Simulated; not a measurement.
# ReBAs3: a trial structure relaxed

Aim: relax ReBAs3 from this start, cubic perovskite type (Pm-3m, No. 221), and see where it ends.

Method: DFT PBE, scalar-relativistic, plane waves, PAW.

## Step 1: Starting point

Symmetry: Pm-3m, No. 221, cubic system. The conventional cell has a = 4.289 Å, b = 4.289 Å, c = 4.289 Å, α = 90.00°, β = 90.00°, γ = 90.00°. Re (site symmetry m-3m) is surrounded by 12 As at 3.03 Å. Around B (site symmetry m-3m) lie 6 As at 2.14 Å. As (site symmetry 4/mmm) is surrounded by 2 B at 2.14 Å and 4 Re at 3.03 Å and 8 As at 3.03 Å.

Coordinates:

```
Re B As
1.0
     4.28896    0.00000    0.00000
     0.00000    4.28896    0.00000
     0.00000    0.00000    4.28896
Re B As
1 1 3
Direct
  0.00000 0.00000 0.00000
  0.50000 0.50000 0.50000
  0.00000 0.50000 0.50000
  0.50000 0.00000 0.50000
  0.50000 0.50000 0.00000
```

## Step 2: Quick check of gap, pressure and forces

input.yaml reads:

```yaml
crystal:
  lattice:
    - [4.2889621879, 0.0, 0.0]
    - [0.0, 4.2889621879, 0.0]
    - [0.0, 0.0, 4.2889621879]
  atoms:
    - { symbol: Re, position: [0.0, 0.0, 0.0] }
    - { symbol: B, position: [0.5, 0.5, 0.5] }
    - { symbol: As, position: [0.0, 0.5, 0.5] }
    - { symbol: As, position: [0.5, 0.0, 0.5] }
    - { symbol: As, position: [0.5, 0.5, 0.0] }
basis:
  ecutwfc: 420
kpoints:
  mp_grid: { grid: [4, 4, 4] }
hamiltonian:
  xc: pbe
scf:
  occupations: { method: gaussian, width: 0.1 }
  lower_state_search: "off"
output:
  forces: true
  stress: true
  eigenvalues: true
```

On the command line:

```sh
> dft run input.yaml --threads 1 --pin off --max-ram 2560MiB --backend cpu --events-out ev --progress --plain --runs-dir out
```

What it wrote, shortened:

```text
[...]
SCF converged after 7 iterations
Free energy (F): -25586.587560 eV
[...]
E sigma→0 (E₀):  -25586.578396 eV
Entropy (-TS):   -0.018328 eV (-3.666 meV/atom)
Fermi energy:    14.174289 eV
[...]
--- Forces (eV/Å), atoms counted from 1 ---
  atom   1  Re    -0.00000000     0.00000000     0.00000000
  atom   2  B      0.00000000    -0.00000000     0.00000000
  atom   3  As     0.00000000    -0.00000000     0.00000000
  atom   4  As     0.00000000    -0.00000000    -0.00000000
  atom   5  As     0.00000000     0.00000000    -0.00000000
[...]
--- Stress (GPa, compression-positive) ---
       -2.634147       0.000000       0.000000
       -0.000000      -2.634147       0.000000
        0.000000       0.000000      -2.634147
  P = ⅓ Tr σ = -2.6341 GPa (-26.341 kbar)
--- Band table (eV; the first three rows and the last of 10) ---
[...]
```

Wall time 2 s (1 thread of Arm Neoverse V1, shared host); peak memory 0.33 GiB.

The probe gives pressure -2.6 GPa, largest force 0.00 eV/Å, gap on this mesh none (metal). By this gap the next run takes a mesh of 10×10×10.

## Step 3: Relaxing cell and atoms

Changes to input.yaml since step 2:

```diff
@@ -14,3 +14,3 @@
 kpoints:
-  mp_grid: { grid: [4, 4, 4] }
+  mp_grid: { grid: [10, 10, 10] }
 hamiltonian:
@@ -19,3 +19,2 @@
   occupations: { method: gaussian, width: 0.1 }
-  lower_state_search: "off"
 output:
@@ -24 +23,6 @@
   eigenvalues: true
+relax:
+  adjacent_minimum: "off"
+  f_tol: 0.01
+  max_steps: 80
+  cell: { stress_tol: 0.05 }
```

On the command line:

```sh
> dft run input.yaml --threads 1 --pin off --max-ram 2560MiB --backend cpu --events-out ev --progress --plain --runs-dir out
```

What it wrote:

```text
Warning: RAYON_NUM_THREADS=1 ignored (pool sized by the plan → 1); use --threads N
Engine: dft, aarch64-unknown-linux-gnu
Pseudopotentials: kind: paw
Pseudopotential: Re, paw, valence charge 15, recommended cutoff 420 eV (normal), Re.paw
Pseudopotential: B, paw, valence charge 3, recommended cutoff 420 eV (normal), B.paw
Pseudopotential: As, paw, valence charge 15, recommended cutoff 420 eV (normal), As.paw
Functional definition: PBE
  parameter kappa = 0.804
  parameter beta = 0.06672455060314922
  exchange = pbe_x(kappa = kappa, mu = beta*pi^2/3)
  correlation = pbe_c(beta = beta)
Crystal: 5 atoms, lattice volume = 78.896 Å³
Basis set: ecut = 420 eV, 1551 PW (Γ), exchange–correlation on 60×60×60 points (8 copies of the dense FFT grid, shifted against one another)
Bands: 38, of which v1, the nominal top of the filled ones, is band 32 counted from 1 (31 counted from 0)
Symmetry: 48 space group operations
Space group: Pm-3m (ITA 221), of the structure as read, at distance tolerance 4.3e-5 Å
k-points: 56 of 1000
Non-local potential: Re, projectors of the file, l = 0: 3, l = 1: 2, l = 2: 2, l = 3: 1
Non-local potential: B, projectors of the file, l = 0: 2, l = 1: 2, l = 2: 1
Non-local potential: As, projectors of the file, l = 0: 2, l = 1: 2, l = 2: 3, l = 3: 1
PAW form: soft (Blöchl's): semilocal exchange-correlation on the pseudo side does not see the compensation charge
PAW one-centre angular grid: Re, 590 points (default); XC on 64 Gauss nodes
PAW one-centre angular grid: B, 110 points (default); XC on 64 Gauss nodes
PAW one-centre angular grid: As, 590 points (default); XC on 64 Gauss nodes
Initial density: superposition of atomic densities (neutral atoms: chi_scale 0, normalization atom), corrected by the library's trained network
Initial wavefunctions: pseudopotential atomic-orbital guess
Functional: x = pbe(κ = 0.804, μ = 0.2195149727645171), c = pbe(β = 0.06672455060314922)
SCF iter   1: F=—  HF=-25586.211237 eV  |F-HF|=—  |Δ(HF+E_count)|=         —  Δρ=3.86e-3  dr2=1.15e-2  ethr=1.77e-3  ⟨swp⟩=6.3  Hψ=7635  notcnv=0
preconditioner: auto → Kerker (q_TF=auto, 2.628 Å⁻¹)  [metal: Δε(μ)=0.018 eV  Ē_g=7.496 eV  σ=0.100 eV  W_gap=0.10  n_scr=26 (ndim 8)  ℏωp=20.9 eV  f_vac=0.000  D(μ)=6.47/eV (n_scr^D=80)]
SCF iter   2: F=—  HF=-25586.211782 eV  |F-HF|=—  |Δ(HF+E_count)|=   5.46e-4  Δρ=2.33e-3  dr2=4.82e-3  ethr=1.82e-5  ⟨swp⟩=1.9  Hψ=2790  notcnv=0
SCF iter   3: F=—  HF=-25586.211732 eV  |F-HF|=—  |Δ(HF+E_count)|=   4.99e-5  Δρ=1.81e-4  dr2=2.12e-5  ethr=7.64e-6  ⟨swp⟩=1.7  Hψ=2163  notcnv=0
SCF iter   4: F=—  HF=-25586.211816 eV  |F-HF|=—  |Δ(HF+E_count)|=   8.33e-5  Δρ=1.10e-4  dr2=8.63e-6  ethr=3.37e-8  ⟨swp⟩=2.0  Hψ=3593  notcnv=0
SCF iter   5: F=—  HF=-25586.211817 eV  |F-HF|=—  |Δ(HF+E_count)|=   7.91e-7  Δρ=4.69e-5  dr2=1.87e-6  ethr=1.37e-8  ⟨swp⟩=2.2  Hψ=3576  notcnv=0
SCF iter   6: F=-25586.211816 eV  HF=-25586.211816 eV  |F-HF|=4.23e-9  |Δ(HF+E_count)|=   1.16e-7  Δρ=1.04e-5  dr2=8.73e-8  ethr=1.59e-10  ⟨swp⟩=5.4  Hψ=9030  notcnv=0
SCF 1 converged in 6 iterations: F = -25586.211816 eV  dr2 = 8.73e-8
relax step   1: F+E_penalty+E_count = -25586.21181648 eV  Δ(F+E_penalty+E_count) = +0.000e0 eV  max|allowed force component| = 2.235e-30 eV/Å  Δτ_max = 0.0000 Å  P = -1.754 GPa  Ω = 78.896 Å³  (6 SCF iters, dr2 threshold 1.00e-7 eV, accepted)
Crystal: 5 atoms, lattice volume = 77.583 Å³
Basis set: ecut = 420 eV, 1503 PW (Γ), exchange–correlation on 60×60×60 points (8 copies of the dense FFT grid, shifted against one another)
Initial density: handed on by an earlier stage of this run
Initial wavefunctions: those handed on with the density
iter 1 solved again at ethr=6.08e-6 eV; its pass at ethr=3.10e-3 eV (dr2=3.83e-3 eV) is discarded
SCF iter   1: F=—  HF=-25586.219658 eV  |F-HF|=—  |Δ(HF+E_count)|=         —  Δρ=1.67e-3  dr2=3.85e-3  ethr=6.08e-6  ⟨swp⟩=1.1  Hψ=9475  notcnv=0
preconditioner: auto → Kerker (q_TF=auto, 2.635 Å⁻¹)  [metal: Δε(μ)=0.017 eV  Ē_g=7.599 eV  σ=0.100 eV  W_gap=0.10  n_scr=26 (ndim 8)  ℏωp=21.1 eV  f_vac=0.000  D(μ)=6.25/eV (n_scr^D=80)]
SCF iter   2: F=—  HF=-25586.218909 eV  |F-HF|=—  |Δ(HF+E_count)|=   7.48e-4  Δρ=9.01e-4  dr2=1.16e-3  ethr=6.08e-6  ⟨swp⟩=2.0  Hψ=2467  notcnv=0
SCF iter   3: F=—  HF=-25586.218593 eV  |F-HF|=—  |Δ(HF+E_count)|=   3.16e-4  Δρ=1.09e-4  dr2=9.73e-6  ethr=1.84e-6  ⟨swp⟩=2.0  Hψ=2716  notcnv=0
SCF iter   4: F=—  HF=-25586.218680 eV  |F-HF|=—  |Δ(HF+E_count)|=   8.76e-5  Δρ=2.72e-5  dr2=5.73e-7  ethr=1.54e-8  ⟨swp⟩=2.0  Hψ=3671  notcnv=0
iter 5 did not close the SCF: its close was put off for the readings that it lacked (scf_convergence_deferred on its scf_iter line)
SCF iter   5: F=-25586.218679 eV  HF=-25586.218679 eV  |F-HF|=8.27e-9  |Δ(HF+E_count)|=   1.02e-6  Δρ=1.38e-5  dr2=1.38e-7  ethr=9.09e-10  ⟨swp⟩=2.0  Hψ=3645  notcnv=0
SCF iter   6: F=-25586.218679 eV  HF=-25586.218679 eV  |F-HF|=1.24e-9  |Δ(HF+E_count)|=   1.17e-8  Δρ=3.26e-6  dr2=9.46e-9  ethr=2.20e-10  ⟨swp⟩=2.0  Hψ=6256  notcnv=0
SCF 2 converged in 6 iterations: F = -25586.218679 eV  dr2 = 9.46e-9
relax step   2: F+E_penalty+E_count = -25586.21867932 eV  Δ(F+E_penalty+E_count) = -6.863e-3 eV  max|allowed force component| = 2.708e-30 eV/Å  Δτ_max = 0.0000 Å  P = +0.249 GPa  Ω = 77.583 Å³  energy of the carried Pulay correction = +5.672e-4 eV  (6 SCF iters, dr2 threshold 5.00e-7 eV, accepted)
Crystal: 5 atoms, lattice volume = 77.744 Å³
iter 1 solved again at ethr=9.91e-8 eV; its pass at ethr=3.10e-3 eV (dr2=6.24e-5 eV) is discarded
SCF iter   1: F=—  HF=-25586.218659 eV  |F-HF|=—  |Δ(HF+E_count)|=         —  Δρ=2.09e-4  dr2=6.06e-5  ethr=9.91e-8  ⟨swp⟩=2.0  Hψ=9216  notcnv=0
preconditioner: auto → Kerker (q_TF=auto, 2.634 Å⁻¹)  [metal: Δε(μ)=0.011 eV  Ē_g=7.585 eV  σ=0.100 eV  W_gap=0.06  n_scr=26 (ndim 8)  ℏωp=21.1 eV  f_vac=0.000  D(μ)=6.29/eV (n_scr^D=80)]
SCF iter   2: F=—  HF=-25586.218736 eV  |F-HF|=—  |Δ(HF+E_count)|=   7.67e-5  Δρ=1.13e-4  dr2=1.82e-5  ethr=9.62e-8  ⟨swp⟩=2.0  Hψ=2453  notcnv=0
iter 3 did not close the SCF: its close was put off for the readings that it lacked (scf_convergence_deferred on its scf_iter line)
SCF iter   3: F=-25586.218731 eV  HF=-25586.218731 eV  |F-HF|=8.02e-8  |Δ(HF+E_count)|=   5.00e-6  Δρ=1.33e-5  dr2=1.40e-7  ethr=2.90e-8  ⟨swp⟩=2.0  Hψ=2719  notcnv=0
iter 4 did not close the SCF: its close was put off for the readings that it lacked (scf_convergence_deferred on its scf_iter line)
SCF iter   4: F=-25586.218731 eV  HF=-25586.218731 eV  |F-HF|=2.85e-8  |Δ(HF+E_count)|=   7.69e-9  Δρ=3.16e-6  dr2=7.53e-9  ethr=2.22e-10  ⟨swp⟩=2.0  Hψ=3669  notcnv=0
iter 5 did not close the SCF: its close was put off for the readings that it lacked (scf_convergence_deferred on its scf_iter line)
SCF iter   5: F=-25586.218731 eV  HF=-25586.218731 eV  |F-HF|=1.67e-10  |Δ(HF+E_count)|=   1.30e-8  Δρ=1.62e-6  dr2=1.91e-9  ethr=1.20e-11  ⟨swp⟩=2.0  Hψ=3649  notcnv=0
SCF iter   6: F=-25586.218731 eV  HF=-25586.218731 eV  |F-HF|=1.09e-11  |Δ(HF+E_count)|=  1.60e-10  Δρ=4.00e-7  dr2=1.40e-10  ethr=3.04e-12  ⟨swp⟩=1.6  Hψ=5708  notcnv=0
SCF 3 converged in 6 iterations: F = -25586.218731 eV  dr2 = 1.40e-10
relax step   3: F+E_penalty+E_count = -25586.21873098 eV  Δ(F+E_penalty+E_count) = -5.165e-5 eV  max|allowed force component| = 8.178e-30 eV/Å  Δτ_max = 0.0000 Å  P = -0.006 GPa  Ω = 77.744 Å³  energy of the carried Pulay correction = +4.972e-4 eV  (6 SCF iters, dr2 threshold 1.55e-7 eV, accepted)
Initial wavefunctions: pseudopotential atomic-orbital guess (no wavefunctions were taken with the density)
iter 1 solved again at ethr=5.90e-8 eV; its pass at ethr=3.10e-3 eV (dr2=3.72e-5 eV) is discarded
SCF iter   1: F=—  HF=-25586.218173 eV  |F-HF|=—  |Δ(HF+E_count)|=         —  Δρ=2.74e-5  dr2=9.07e-8  ethr=5.90e-8  ⟨swp⟩=3.1  Hψ=12709  notcnv=0
preconditioner: auto → Kerker (q_TF=auto, 2.634 Å⁻¹)  [metal: Δε(μ)=0.012 eV  Ē_g=7.585 eV  σ=0.100 eV  W_gap=0.07  n_scr=26 (ndim 8)  ℏωp=21.1 eV  f_vac=0.000  D(μ)=6.29/eV (n_scr^D=80)]
SCF iter   2: F=—  HF=-25586.218261 eV  |F-HF|=—  |Δ(HF+E_count)|=   8.81e-5  Δρ=1.51e-5  dr2=3.39e-8  ethr=1.44e-10  ⟨swp⟩=2.0  Hψ=3899  notcnv=0
SCF iter   3: F=—  HF=-25586.218261 eV  |F-HF|=—  |Δ(HF+E_count)|=   2.49e-8  Δρ=4.65e-6  dr2=3.71e-9  ethr=5.38e-11  ⟨swp⟩=2.1  Hψ=2599  notcnv=0
SCF iter   4: F=—  HF=-25586.218261 eV  |F-HF|=—  |Δ(HF+E_count)|=   1.79e-9  Δρ=7.17e-7  dr2=2.28e-10  ethr=5.89e-12  ⟨swp⟩=2.0  Hψ=3895  notcnv=0
iter 5 did not close the SCF: its close was put off for the readings that it lacked (scf_convergence_deferred on its scf_iter line)
SCF iter   5: F=-25586.218261 eV  HF=-25586.218261 eV  |F-HF|=3.64e-12  |Δ(HF+E_count)|=  8.00e-11  Δρ=9.23e-8  dr2=5.37e-12  ethr=1.00e-12  ⟨swp⟩=2.1  Hψ=3614  notcnv=0
SCF iter   6: F=-25586.218261 eV  HF=-25586.218261 eV  |F-HF|=7.28e-12  |Δ(HF+E_count)|=  7.28e-12  Δρ=2.14e-8  dr2=4.11e-13  ethr=1.00e-12  ⟨swp⟩=2.2  Hψ=6283  notcnv=0
SCF 4 converged in 6 iterations: F = -25586.218261 eV  dr2 = 4.11e-13
relax step   4: F+E_penalty+E_count = -25586.21826093 eV  Δ(F+E_penalty+E_count) = +4.700e-4 eV  max|allowed force component| = 9.519e-30 eV/Å  Δτ_max = 0.0000 Å  P = -0.010 GPa  Ω = 77.744 Å³  stress off target by 1.02e-2 GPa  SCF on the basis re-selected at this cell (its energy is not comparable with the rows above)  (6 SCF iters)
basis re-selected at this cell: Δ(F+E_penalty+E_count) = +4.700e-4 eV, ΔP = -0.004 GPa vs the last step (what re-selecting the basis moved, of the pressure what is left beyond the Pulay correction that the steps carried, after the strain that the cell walked since its last selection, with what the two solves' SCF thresholds leave and, on support functions, any second-order correction that the steps lacked; it is no measure of the basis error at this ecutwfc). This SCF's stress stands 1.02e-2 GPa from its target on what of the cell is left free (relax.cell.stress_tol is 5.00e-2 GPa) and its largest allowed force component is 9.52e-30 eV/Å (relax.f_tol is 1.00e-2 eV/Å): within both
SCF converged after 6 iterations
Free energy (F): -25586.218261 eV
Harris-Foulkes:  -25586.218261 eV  (|F-HF|=7.28e-12)
Internal energy: -25586.186803 eV  (E = F + TS)
E sigma→0 (E₀):  -25586.202532 eV
Entropy (-TS):   -0.031458 eV (-6.292 meV/atom)
Fermi energy:    14.588408 eV
--- Per-component energies (eV) ---
  E_band       = -700.385015
  E_kinetic    = 891.849177
  E_local      = -5278.792358  (includes V_loc(G=0)·N_el)
  E_nonlocal   = -1943.504044
  E_hartree    = 2828.524428
  E_xc         = -670.588724
  E_vxc        = -576.213353  (∫ρ·V_xc dr)
  E_paw        = -14244.206750  (= ΣΔE_a)
  E_vpaw       = 549.226744  (= ΣTr[D̂ρ^β])
  E_aug_tail   = -0.000060  (compensation charges beyond the density's cutoff)
  E_ewald      = -7169.468471
  E_smearing   = -0.031458  (= −TS)
  E_closure    = -0.000000  (closes the sum)
  Σ components = -25586.218261   (vs F -25586.218261, Δ=0.00e0)
--- Forces (eV/Å), atoms counted from 1 ---
  atom   1  Re    -0.00000000     0.00000000    -0.00000000
  atom   2  B     -0.00000000    -0.00000000    -0.00000000
  atom   3  As     0.00000000    -0.00000000    -0.00000000
  atom   4  As    -0.00000000     0.00000000     0.00000000
  atom   5  As    -0.00000000     0.00000000    -0.00000000
  max |Σ_I F_I| component: 1.29e-29 eV/Å
--- Stress (GPa, compression-positive) ---
       -0.010160       0.000000       0.000000
        0.000000      -0.010160      -0.000000
        0.000000      -0.000000      -0.010160
  P = ⅓ Tr σ = -0.0102 GPa (-0.102 kbar)
--- Band table (eV; the first three rows and the last of 56) ---
  k-point 0: bands = ["-65.0172", "-26.8824", "-26.8824", "-26.8824", "-21.4737", "-21.4611", "-21.4611", "-21.4611", "-21.4484", "-21.4484", "-21.4371", "-21.4371", "-21.4371", "-21.4335", "-21.4335", "-21.4222", "-21.4086", "-21.4086", "-21.4086", "-0.9514", "5.3285", "5.3285", "7.7310", "7.7310", "7.7310", "10.8271", "13.7465", "13.7465", "13.7465", "14.0023", "14.0023", "15.0167", "15.0167", "15.0167", "15.2665", "15.2665", "15.2665", "18.8542"]
  k-point 1: bands = ["-65.0172", "-26.8828", "-26.8824", "-26.8824", "-21.4728", "-21.4610", "-21.4599", "-21.4599", "-21.4484", "-21.4478", "-21.4373", "-21.4370", "-21.4370", "-21.4344", "-21.4335", "-21.4227", "-21.4099", "-21.4099", "-21.4086", "-0.8828", "4.8761", "5.3622", "7.7647", "7.7647", "8.0721", "11.1543", "13.3568", "13.4750", "13.4750", "13.7612", "14.0468", "14.8664", "15.0006", "15.0006", "15.4530", "15.4530", "15.6772", "19.2998"]
  k-point 2: bands = ["-65.0172", "-26.8839", "-26.8824", "-26.8824", "-21.4702", "-21.4605", "-21.4564", "-21.4564", "-21.4482", "-21.4462", "-21.4377", "-21.4369", "-21.4368", "-21.4368", "-21.4334", "-21.4243", "-21.4136", "-21.4136", "-21.4086", "-0.6817", "3.9917", "5.4544", "7.8566", "7.8566", "8.6693", "12.0628", "12.4782", "13.0566", "13.0566", "13.8001", "13.8470", "14.3837", "14.4736", "14.4736", "16.2288", "16.2288", "16.5810", "20.2040"]
  k-point 55: bands = ["-65.0171", "-26.8858", "-26.8858", "-26.8858", "-21.4574", "-21.4574", "-21.4574", "-21.4510", "-21.4510", "-21.4510", "-21.4497", "-21.4338", "-21.4338", "-21.4301", "-21.4301", "-21.4301", "-21.4163", "-21.4163", "-21.4163", "2.8561", "2.8561", "2.8561", "3.6215", "9.1976", "9.1976", "9.1976", "13.1322", "14.5798", "14.5798", "14.5798", "14.6031", "14.6031", "17.1733", "17.1733", "18.1325", "18.1325", "18.1325", "18.5018"]
--- Relaxed structure (3 steps of the walk, 3 accepted, 1 SCFs on fresh bases) ---
  F+E_penalty+E_count = -25586.21826093 eV   max|allowed force component| = 9.519e-30 eV/Å   (the final SCF, on the basis selected at the relaxed cell)
  cell:  # Å, volume = 77.7441 Å³
    - [4.267981202855875, 0.0, 0.0]
    - [0.0, 4.267981202855875, 3.209883240645393e-35]
    - [0.0, 3.209883240645393e-35, 4.267981202855875]
  atoms:
    - { symbol: Re, position: [5.613041862048253e-37, 2.3387674425526775e-38, 1.1693837210657552e-38] }
    - { symbol: B, position: [0.5, 0.5, 0.5] }
    - { symbol: As, position: [5.940469303854129e-36, 0.5, 0.5] }
    - { symbol: As, position: [0.5, -1.3944900875699999e-36, 0.5] }
    - { symbol: As, position: [0.5, 0.5, 3.0403976752070256e-37] }
```

Wall time 36 s (1 thread of Arm Neoverse V1, shared host); peak memory 0.43 GiB.

The steps of the relaxation:

```
step  energy from step 1 (eV/cell)  largest force component (eV/Å)  pressure (GPa)  volume (Å³)
   1                        0.0000                          0.0000           -1.75        78.90
   2                       -0.0069                          0.0000            0.25        77.58
   3                       -0.0069                          0.0000           -0.01        77.74
   4                       -0.0064                          0.0000           -0.01        77.74
```

Step 1 is the start. Step 4 repeats the geometry before it on a plane-wave basis chosen anew for that cell, so its energy need not be comparable with the rows above.

|  | before | after | change |
| --- | --- | --- | --- |
| a (Å) | 4.289 | 4.268 | -0.5 % |
| b (Å) | 4.289 | 4.268 | -0.5 % |
| c (Å) | 4.289 | 4.268 | -0.5 % |
| volume (Å³/atom) | 15.78 | 15.55 | -1.5 % |
| shortest distance (Å) | 2.144 | 2.134 | -0.5 % |
| space group (0.01 Å) | Pm-3m | Pm-3m | same |

The run keeps the 48 symmetry operations of the start, so it could not have lowered the symmetry.

## Step 4: Variant: xc_grid 4, mixing.algorithm msr1, mixing.beta 0.05, mixing.ndim 2

Changes to input.yaml since step 3:

```diff
@@ -13,2 +13,3 @@
   ecutwfc: 420
+  xc_grid: 4
 kpoints:
@@ -19,6 +20,7 @@
   occupations: { method: gaussian, width: 0.1 }
+  mixing: { algorithm: msr1, beta: 0.05, ndim: 2 }
 output:
   forces: true
+  eigenvalues: true
   stress: true
-  eigenvalues: true
 relax:
```

On the command line:

```sh
> dft run input.yaml --threads 1 --pin off --max-ram 2560MiB --backend cpu --events-out ev --progress --plain --runs-dir out
```

What it wrote, shortened:

```text
Warning: RAYON_NUM_THREADS=1 ignored (pool sized by the plan → 1); use --threads N
[...]
Pseudopotentials: kind: paw
Pseudopotential: Re, paw, valence charge 15, recommended cutoff 420 eV (normal), Re.paw
Pseudopotential: B, paw, valence charge 3, recommended cutoff 420 eV (normal), B.paw
Pseudopotential: As, paw, valence charge 15, recommended cutoff 420 eV (normal), As.paw
Functional definition: PBE
[...]
Crystal: 5 atoms, lattice volume = 78.896 Å³
Basis set: ecut = 420 eV, 1551 PW (Γ), exchange–correlation on 120×120×120 points (64 copies of the dense FFT grid, shifted against one another)
Bands: 38, of which v1, the nominal top of the filled ones, is band 32 counted from 1 (31 counted from 0)
Symmetry: 48 space group operations
Space group: Pm-3m (ITA 221), of the structure as read, at distance tolerance 4.3e-5 Å
k-points: 56 of 1000
[...]
--- Stress (GPa, compression-positive) ---
       -0.009695      -0.000000       0.000000
       -0.000000      -0.009695      -0.000000
        0.000000      -0.000000      -0.009695
  P = ⅓ Tr σ = -0.0097 GPa (-0.097 kbar)
--- Band table (eV; the first three rows and the last of 56) ---
[...]
--- Relaxed structure (3 steps of the walk, 3 accepted, 1 SCFs on fresh bases) ---
  F+E_penalty+E_count = -25586.21826305 eV   max|allowed force component| = 1.367e-30 eV/Å   (the final SCF, on the basis selected at the relaxed cell)
  cell:  # Å, volume = 77.7438 Å³
    - [4.26797581100634, 9.62964972193618e-35, -1.2839532962581572e-34]
    - [9.62964972193618e-35, 4.26797581100634, 0.0]
    - [-6.419766481290786e-35, 0.0, 4.26797581100634]
  atoms:
    - { symbol: Re, position: [1.4032604654758022e-36, -2.5726441867173576e-37, 1.1693837212614482e-38] }
    - { symbol: B, position: [0.5, 0.5, 0.5] }
    - { symbol: As, position: [-2.3387674424513174e-37, 0.5, 0.5] }
    - { symbol: As, position: [0.5, 1.9587177330659905e-37, 0.5] }
    - { symbol: As, position: [0.5, 0.5, 3.0403976752010987e-37] }
```

It took 43 s on 1 thread of Arm Neoverse V1, shared host; peak memory 0.5 GiB.

```csv
run,ending,energy change,pressure (GPa),gap (eV),force (eV/Å),cycles,time
step 3,converged,0,0.0,0.00,0.00,-,36 s
variant,converged,0.0 meV/atom,0.0,0.00,0.00,-,43 s
```

Changing the numerical grids and mixing hardly moves the energy: 0.0 meV/atom.

## Step 5: Results

Formation energies count from the elements, computed with the same settings in runs not shown here.

```
                          quantity                                                                      value
                              cell  a = 4.268 Å, b = 4.268 Å, c = 4.268 Å, α = 90.00°, β = 90.00°, γ = 90.00°
                       space group                                                            Pm-3m (No. 221)
                            volume                                                              15.55 Å³/atom
                   gap on the mesh                                                               none (metal)
formation energy from the elements                                                             +1.239 eV/atom
```

**Reading.** The space group stayed Pm-3m, and from the first guess the volume went from 15.78 to 15.55 Å³/atom. The formation energy of +1.24 eV/atom is positive, so the elements lie lower than this structure; another structure of the compound can lie lower. The runs treat Re without spin-orbit coupling.
